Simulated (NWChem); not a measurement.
System: C$_{5}$H$_{8}$; SMILES C=C=C(C)C

```xyz
13

C      0.0000     0.0000    -2.2419
C      0.0000     0.0000    -0.9326
C      0.0000     0.0000     0.3821
C      0.0000     1.2823     1.1705
C      0.0000    -1.2823     1.1705
H      0.9346     0.0000    -2.8149
H     -0.9346     0.0000    -2.8149
H      0.0000     2.1653     0.5179
H      0.8862     1.3342     1.8257
H     -0.8862     1.3342     1.8257
H      0.8862    -1.3342     1.8257
H      0.0000    -2.1653     0.5179
H     -0.8862    -1.3342     1.8257
```
Atoms are numbered in this order, from 1.

Program: NWChem. The geometry was optimised at PBE0/def2-SVP. Not confirmed as a minimum by frequencies.

For level LRC-wPBEh/def2-SVP:

```
Property                     Result
---------------------------  ------
highest occupied level (eV)   -8.63
orbital gap (eV)              11.12
```

Task: How do the values read with level BHandHLYP/def2-SVP instead?

Result: 
| Item | Result |
|---|---|
| highest occupied level (eV) | -7.82 |
| orbital gap (eV) | 9.76 |
